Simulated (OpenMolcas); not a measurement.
**A workflow on F**

Aim: a series of 9 runs (ROHF/def2-SVP, CASSCF(7,4)/def2-SVP, CASPT2(7,4)/def2-SVP, CASPT2[IPEA 0](7,4)/def2-SVP, SC-NEVPT2(7,4)/def2-SVP, PC-NEVPT2(7,4)/def2-SVP, MC-PDFT[tPBE](7,4)/def2-SVP, MC-PDFT[ftPBE](7,4)/def2-SVP, and more) of F. 

The results are computed with OpenMolcas 26.06.

88 further runs of the same task are left out: 88 set aside as unsound or not needed.

### Step 1. The energy at ROHF/def2-SVP (run 1)

The input, step1.inp:

```
&GATEWAY
 BASLIB=$CurrDir
 COORD
 1
 angstrom
 F        0.000000       0.000000       0.000000
 BASIS=def2-SVP
 GROUP=NoSym

&SEWARD

&SCF
 UHF
 SPIN=2
 PRORBITALS=0

&RASSCF
 FILEORB=$Project.UnaOrb
 SPIN=2
 NACTEL=1 0 0
 INACTIVE=4
 RAS2=1
 OUTORBITALS=Canonical
 ORBLISTING=Nothing
```

The basis set def2-SVP is read from a file made from the Basis Set Exchange's data (not shown).

Run with:

```bash
export MOLCAS_MEM=1860
pymolcas step1.inp > step1.log
```

Output:

```text
--- Start Module: gateway ---

                                              &GATEWAY

                       available to each process: 1.9 GB of memory, 1 thread

 Basis Set     1 Label: F.DEF2-SVP
 Basis set is read from library:.
 basistype.tbl is not found

++    Symmetry information:
      ---------------------

                    Character Table for C1

                             E
                    a        1  x, y, xy, Rz, z, xz, Ry, yz, Rx, I
--

++    Basis set information:
      ----------------------

      Basis set label: F.DEF2-SVP.........

      Electronic valence basis set:
      ------------------
      Associated Effective Charge   9.000000 au
      Associated Actual Charge      9.000000 au
      Nuclear Model: Point charge

      Shell  nPrim  nBasis  Cartesian Spherical Contaminant
         s       7       3        X
         p       4       2        X
         d       1       1                 X
--

++    Molecular structure info:
      -------------------------

                    ************************************************
                    **** Cartesian Coordinates / bohr, angstrom ****
                    ************************************************

     Center  Label                x              y              z                     x              y              z
        1      F1               0.000000       0.000000       0.000000              0.000000       0.000000       0.000000
--

            Nuclear Potential Energy              0.00000000 au

--- Stop Module: gateway /rc=_RC_ALL_IS_WELL_ ---

--- Start Module: seward ---

                                              &SEWARD

                       available to each process: 1.9 GB of memory, 1 thread

               SEWARD will generate:
                  Multipole Moment integrals up to order  2
                  Kinetic Energy integrals
                  Nuclear Attraction integrals (point charge)
                  One-Electron Hamiltonian integrals
                  Velocity integrals
                  Orbital angular momentum around (  0.0000   0.0000   0.0000 )
                  Velocity quadrupole around (  0.0000   0.0000   0.0000 )
                  Two-Electron Repulsion integrals

                   Integrals are discarded if absolute value <: 1.00E-14
                   Integral cutoff threshold is set to       <: 1.00E-16

            Nuclear Potential Energy              0.00000000 au

      Basis set specifications :
      Symmetry species         a
      Basis functions           14

--- Stop Module: seward /rc=_RC_ALL_IS_WELL_ ---

--- Start Module: scf ---

                                                &SCF

                       available to each process: 1.9 GB of memory, 1 thread

++    Input section:
      --------------

      Header of the integral files:

      Cartesian coordinates in angstrom:
      -----------------------------------------------------
      No.  Label        X            Y            Z
      -----------------------------------------------------
       1   F1         0.00000000   0.00000000   0.00000000
      -----------------------------------------------------
      Nuclear repulsion energy =    0.00000000
--

++    Orbital specifications:
      -----------------------

      Symmetry species               1
                                     a
      Frozen orbitals                0
      Occupied orbitals alpha        5
      Occupied orbitals beta         4
      Secondary orbitals alpha       9
      Secondary orbitals beta       10
      Deleted orbitals               0
      Total number of orbitals      14
      Number of basis functions     14
--

      Molecular charge                           0.000

++    Optimization specifications:
      ----------------------------

      SCF Algorithm: Conventional USCF
      D(i)-D(i-1) density differences are used
      Number of density matrices in core                 5
      Maximum number of NDDO SCF iterations            400
      Maximum number of HF SCF iterations              400
      Threshold for SCF energy change             1.00E-09
      Threshold for density matrix                1.00E-04
      Threshold for Fock matrix                   1.50E-04
      Threshold for linear dependence             1.00E-09
      Threshold at which DIIS is turned on        1.50E-01
      Maximum depth in the DIIS procedure                5
      Maximum depth in the BFGS Hessian update          30
      Threshold at which QNR/C2DIIS is turned on  7.50E-02
      Threshold for Norm(delta) (QNR/C2DIIS)      1.00E-03
      All orbitals punched on: UHFORB
--

      Input vectors read from INPORB
      Orbital file label: *Guess orbitals

++ Convergence information
                               UHF SCF        iterations: Energy and convergence statistics

Iter     Tot. SCF        One-elec.       Two-elec.     Energy      Max Dij or  Max Fij      DNorm      TNorm      AccCon     Time
         Energy          Energy          Energy        Change      Delta Norm                                                in Sec.
   1   -99.277129516  -138.935254649    39.658125133   0.00E+00    5.32E-02*   6.70E-02*    3.83E+00   3.16E+01   None         0.
   2   -99.283417534  -139.199198428    39.915780894  -6.29E-03*   1.62E-02*   2.25E-02*    1.18E-01   3.17E+01   EDIIS        0.
   3   -99.283954917  -139.111764906    39.827809989  -5.37E-04*   7.74E-03*   1.02E-02*    4.44E-02   3.17E+01   c2DIIS       0.
   4   -99.284035533  -139.151705799    39.867670266  -8.06E-05*   4.61E-03*   2.97E-03*    1.55E-02   3.17E+01   QNRc2DIIS    0.
   5   -99.284047843  -139.131450258    39.847402415  -1.23E-05*   2.34E-03*   1.30E-03*    6.67E-03   3.17E+01   QNRc2DIIS    0.
   6   -99.284050894  -139.135207348    39.851156454  -3.05E-06*   9.60E-04    3.64E-04*    3.24E-03   3.17E+01   QNRc2DIIS    0.
   7   -99.284051197  -139.137064628    39.853013432  -3.03E-07*   1.05E-04    5.22E-05     1.31E-03   3.17E+01   QNRc2DIIS    0.
   8   -99.284051201  -139.137049933    39.852998732  -3.72E-09*   3.32E-06    2.35E-06     1.34E-04   3.17E+01   QNRc2DIIS    0.
   9   -99.284051201  -139.137049882    39.852998681  -5.44E-12    4.67E-08    6.09E-08     5.98E-06   3.17E+01   QNRc2DIIS    0.

       Convergence after   9 Iterations
--

 *****************************************************************************************************************************
 *                                             SCF/KS-DFT Program, Final results                                             *
 *                                                       Final Results                                                       *
 *****************************************************************************************************************************

::    Total SCF energy                                -99.2840512006
      One-electron energy                            -139.1370498816
      Two-electron energy                              39.8529986810
      Nuclear repulsion energy                          0.0000000000
      Kinetic energy (interpolated)                    99.2889194744
      Virial theorem                                    0.9999509686
      Total spin, S(S+1)                                0.7524132685
      Total spin, S                                     0.5012059072
      Max non-diagonal density matrix element           0.0000000244
      Max non-diagonal Fock matrix element              0.0000000021

      No orbitals printed
      No orbitals printed

++    Molecular charges:
      ------------------

      Mulliken charges per centre
      ---------------------------

                            F1
                     alpha        beta
      Total        5.0000      4.0000
      Total              9.0000

      Charge           -0.0000

      Total electronic charge=    9.000000

      Total            charge=   -0.000000
--

++    Molecular orbitals:
      -------------------

      Title: Natural orbitals

      Molecular orbitals for symmetry species 1: a

          Orbital            1         2         3         4         5         6         7         8         9        10
          Energy          -26.3403   -0.6977   -0.6977   -1.5608   -0.3505    2.8800    1.3981    1.3981    1.8166    1.4056
          Occ. No.          2.0000    1.9999    1.9999    1.9990    1.0000    0.0010    0.0001    0.0001    0.0000    0.0000

[... 13 lines of this table left out ...]
       14 F1     3d2+       0.0002   -0.0000   -0.0000    0.0012   -0.0000    0.7175    0.0000   -0.0000    0.4096    0.0000

          Orbital           11        12        13        14
          Energy            3.4010    3.4010    3.4161    3.4161
          Occ. No.          0.0000    0.0000    0.0000    0.0000

[... 13 lines of this table left out ...]
       14 F1     3d2+       0.3000   -0.0000   -0.0424    0.4751
--

++    Molecular properties:
      ---------------------

      Charge (e):
                      =   -0.0000
      Dipole Moment (debye):
      Origin of the operator (angstrom)=    0.0000    0.0000    0.0000
                   X=  7.8187E-17               Y=  3.6783E-16               Z= -1.4689E-16           Total=  4.0372E-16
      Quadrupole Moment (debye*angstrom):
      Origin of the operator (angstrom)=    0.0000    0.0000    0.0000
                  XX= -3.9181E+00              XY= -1.2863E-01              XZ= -7.3193E-17              YY= -4.7362E+00
                  YZ= -7.3580E-16              ZZ= -4.7560E+00
      In traceless form (debye*angstrom)
                  XX=  8.2795E-01              XY= -1.9295E-01              XZ= -1.0979E-16              YY= -3.9917E-01
                  YZ= -1.1037E-15              ZZ= -4.2879E-01
--

--- Stop Module: scf /rc=_RC_ALL_IS_WELL_ ---
--- Module scf spent 1 second ---

--- Start Module: rasscf ---

                                              &RASSCF

                       available to each process: 1.9 GB of memory, 1 thread

      Header of the ONEINT file:
      --------------------------

      OrdInt status: non-squared

      Cartesian coordinates in angstrom:
      -----------------------------------------------------
      No.  Label        X            Y            Z
      -----------------------------------------------------
       1   F1         0.00000000   0.00000000   0.00000000
      -----------------------------------------------------
      Nuclear repulsion energy =    0.00000000

++    Wave function specifications:
      -----------------------------

      Number of closed shell electrons           8
      Number of electrons in active shells       1
      Max number of holes in RAS1 space          0
      Max nr of electrons in RAS3 space          0
      Number of inactive orbitals                4
      Number of active orbitals                  1
      Number of secondary orbitals               9
      Spin quantum number                      0.5
      State symmetry                             1
--

++    Orbital specifications:
      -----------------------

      Symmetry species                           1
                                                 a
      Frozen orbitals                            0
      Inactive orbitals                          4
      Active orbitals                            1
      RAS1 orbitals                              0
      RAS2 orbitals                              1
      RAS3 orbitals                              0
      Secondary orbitals                         9
      Deleted orbitals                           0
      Number of basis functions                 14
--

++    CI expansion specifications:
      ----------------------------

      Number of CSFs                             1
      Number of determinants                     1
      Number of root(s) required                 1
      Root chosen for geometry opt.              1
      CI root used                               1

      highest root included in the CI            1
      max. size of the explicit Hamiltonian      1
--

++    Optimization specifications:
      ----------------------------

      RASSCF algorithm: Conventional
      Maximum number of macro iterations       200
      Maximum number of SX iterations          100
      Threshold for RASSCF energy            1.000E-08
      Threshold for max MO rotation          1.000E-01
      Threshold for max BLB element          1.000E-04
      Level shift parameter                  5.000E-01
      Make Quasi-Newton update
--

      The MO-coefficients are taken from the file:
      step1.UnaOrb
      Title:UHF natural orbitals

      Total molecular charge    0.00

      ************************************************************************************************************************
      *                                            Wave function control section                                             *
      ************************************************************************************************************************

                                         RASSCF iterations: Energy and convergence statistics
                                         ----------------------------------------------------

          iter iter root      energy       change     param      element    value   shift minimum  type update hh:mm:ss
 Nr of preliminary CI iterations:   1
        1   1    5    1   -99.28046390    0.00E+00   1.82E-03    5  10 1 -3.47E-03*  0.15   0.00    SX    NO    0:00:00
        2   1    4    1   -99.28047222   -8.32E-06*  3.97E-04    5  10 1 -7.58E-04*  0.15   0.00    SX    NO    0:00:00
        3   1    4    1   -99.28047300   -7.82E-07*  1.75E-04    5  10 1 -3.35E-04*  0.15   0.00    SX    NO    0:00:00
        4   1    4    1   -99.28047307   -7.64E-08* -3.87E-05    3   8 1  7.83E-05   0.15   0.00    SX    NO    0:00:00
        5   1    3    1   -99.28047308   -7.65E-09   2.59E-05    5  10 1 -3.32E-05   0.15   1.35    QN   YES    0:00:00
      Convergence after  5 iterations
        6   1    3    1   -99.28047308   -8.55E-10   2.59E-05    5  10 1  4.12E-06   0.15   1.35    QN   YES    0:00:00

      ************************************************************************************************************************
                                                      Wave function printout:
                       occupation of active orbitals, and spin coupling of open shells (u,d: Spin up or down)
      ************************************************************************************************************************

      Note: transformation to natural orbitals
      has been made, which may change the order of the CSFs.

      printout of CI-coefficients larger than  0.05 for root  1
      energy=     -99.280473
      conf/sym  1     Coeff  Weight
             1  u   1.00000 1.00000

      Natural orbitals and occupation numbers for root  1
      sym 1:   1.000000

      ************************************************************************************************************************
      *                                                    Final results                                                     *
      ************************************************************************************************************************

++    Final optimization conditions:
      ------------------------------

      Average CI energy                             -99.28047308
      RASSCF energy for state  1                    -99.28047308
      Super-CI energy                                -0.00000000
      RASSCF energy change                           -0.00000000
      Max change in MO coefficients              -2.720E-05
      Max non-diagonal density matrix element     2.589E-05
      Maximum BLB matrix element                  4.116E-06
      (orbital pair   5,  10 in symmetry   1)
      Norm of electronic gradient            7.515E-06
--

      Final state energy(ies):
      ------------------------

::    RASSCF root number  1 Total energy:    -99.28047308
      Von Neumann Entropy (Root   1) =  0.50000

      Mulliken population analysis for root number:  1
      -----------------------------------------------

++    Molecular charges:
      ------------------

      Mulliken charges per centre
      ---------------------------

                F1
      Total    9.0000

      N-E     -0.0000

      Total electronic charge=    9.000000

      Total            charge=   -0.000000
--

      Expectation values of various properties for root number:  1
      -----------------------------------------------------------

++    Molecular properties:
      ---------------------

      Charge (e):
                      =   -0.0000
      Dipole Moment (debye):
      Origin of the operator (angstrom)=    0.0000    0.0000    0.0000
                   X=  2.6250E-17               Y=  3.7852E-16               Z= -1.5499E-16           Total=  4.0987E-16
      Quadrupole Moment (debye*angstrom):
      Origin of the operator (angstrom)=    0.0000    0.0000    0.0000
                  XX= -3.9225E+00              XY= -1.2787E-01              XZ=  4.6808E-14              YY= -4.7357E+00
                  YZ=  3.0179E-13              ZZ= -4.7553E+00
      In traceless form (debye*angstrom)
                  XX=  8.2303E-01              XY= -1.9180E-01              XZ=  7.0212E-14              YY= -3.9679E-01
                  YZ=  4.5269E-13              ZZ= -4.2624E-01
--

      Mulliken spin population analysis for root number:  1
      ---------------------------------------------------

++    Molecular charges:
      ------------------

      Mulliken spin population per centre
      ---------------------------

                F1
      Total    1.0000

      Total electronic spin=    1.000000
--

      Canonical orbitals are written to the RASORB file
      Natural orbitals for root   1 are written to the RASORB.1 file
      Spin density orbitals for root   1 are written to the SPDORB.1 file

--- Stop Module: rasscf /rc=_RC_ALL_IS_WELL_ ---
--- Module rasscf spent 1 second ---

.##################.
.# Happy landing! #.
.##################.

    Timing: Wall=4.03 User=3.37 System=0.64
```

Run time: 4.5 s. Hardware: 1 thread of Intel Xeon Platinum 8259CL at 2.50GHz (Skylake/Cascade Lake), shared host; peak memory 0.37 GiB.

### Step 2. The F atom: the energy at CASSCF(7,4)/def2-SVP (run 2)

The input, step2.input:

```
&GATEWAY
BasLib = $CurrDir
Coord
1
angstrom
F        0.000000       0.000000       0.000000
Basis = def2-SVP
Group = NoSym
&SEWARD
&RASSCF
FileOrb = $CurrDir/step1.RasOrb
Spin = 2
Nactel = 7 0 0
Inactive = 1
Ras2 = 4
OrbListing = Nothing
OrbAppear = Compact
```

The basis set def2-SVP is read from a file made from the Basis Set Exchange's data (not shown).

Run the same way, it converges to -99.28047 Eh (log not shown).

Runs 3 to 4 aren't shown in full; the table further down has their settings and results.

### Step 3. The F atom: a single-point energy at SC-NEVPT2(7,4)/def2-SVP (run 5)

The input, step5.inp:

```
* F NEVPT2
>>> EXPORT MOLCAS_PRINT=2
&GATEWAY
BasLib
$CurrDir
Coord
1
angstrom
F        0.000000       0.000000       0.000000
Basis
def2-SVP
Group
NoSym
&SEWARD
&RASSCF
FileOrb
$CurrDir/step2.RasOrb
Spin
2
Nactel
7 0 0
Inactive
1
Ras2
4
OrbListing
Nothing
OrbAppear
Compact
&CASPT2
SC-NEVPT2
Frozen
1
```

The basis set def2-SVP is read from a file made from the Basis Set Exchange's data (not shown).

Run the same way, it converges to -99.40607 Eh (log not shown).

Runs 6 to 8 aren't shown in full; the table further down has their settings and results.

### Step 4. The F atom: a single-point energy at MRCI(7,4)/def2-SVP (run 9)

The input, step9.inp:

```
&GATEWAY
BasLib=$CurrDir
Coord
1
angstrom
F        0.000000       0.000000       0.000000
Basis=def2-SVP
Group=NoSym
&SEWARD
&RASSCF
FileOrb=$CurrDir/step2.RasOrb
Spin=2
Nactel=7 0 0
Inactive=1
Ras2=4
OrbListing=Nothing
OrbAppear=Compact
&MOTRA
LumOrb
Frozen=1
&GUGA
Electrons=7
Spin=2
Inactive=0
Active=4
CIAll=1
&MRCI
SDCI
```

The basis set def2-SVP is read from a file made from the Basis Set Exchange's data (not shown).

Run the same way, it converges to -99.43073 Eh (log not shown).

### Step 5. The series

| run | level | active rule | inactive | energy (Eh) | dipole moment (D) of the reference | wall time |
| --- | --- | --- | --- | --- | --- | --- |
| 1 | ROHF/def2-SVP | – | – | -99.280473 | 0.00 | 4.5 s |
| 2 | CASSCF(7,4)/def2-SVP | full valence | 1 | -99.280473 | 0.00 | 2.4 s |
| 3 | CASPT2(7,4)/def2-SVP | full valence | 1 | -99.424959 | 0.00 | 2.3 s |
| 4 | CASPT2[IPEA 0](7,4)/def2-SVP | full valence | 1 | -99.426855 | 0.00 | 2.5 s |
| 5 | SC-NEVPT2(7,4)/def2-SVP | full valence | 1 | -99.406070 | 0.00 | 4.2 s |
| 6 | PC-NEVPT2(7,4)/def2-SVP | full valence | 1 | -99.406346 | 0.00 | 2.7 s |
| 7 | MC-PDFT[tPBE](7,4)/def2-SVP | full valence | 1 | -99.530356 | 0.00 | 3.3 s |
| 8 | MC-PDFT[ftPBE](7,4)/def2-SVP | full valence | 1 | -99.561189 | 0.00 | 3.6 s |
| 9 | MRCI(7,4)/def2-SVP | full valence | 1 | -99.430731 | 0.00 | 3.3 s |

### Step 6. Summary of results

| quantity | value |
| --- | --- |
| F atom, run 9: total energy | -99.43073 Eh |
| F atom, run 9: dipole moment (CASSCF density) | 0.00 D |

In words: Below the ROHF energy at the same shape and in the same basis (def2-SVP): CASSCF(7,4) +0.0 mEh; CASPT2(7,4) -144.5 mEh; CASPT2[IPEA 0](7,4) -146.4 mEh; SC-NEVPT2(7,4) -125.6 mEh; PC-NEVPT2(7,4) -125.9 mEh; MRCI(7,4) -150.3 mEh. Active-space methods hold only the correlation inside their space unless a perturbation or CI step follows. All runs together took 29 s, the longest 4.5 s.
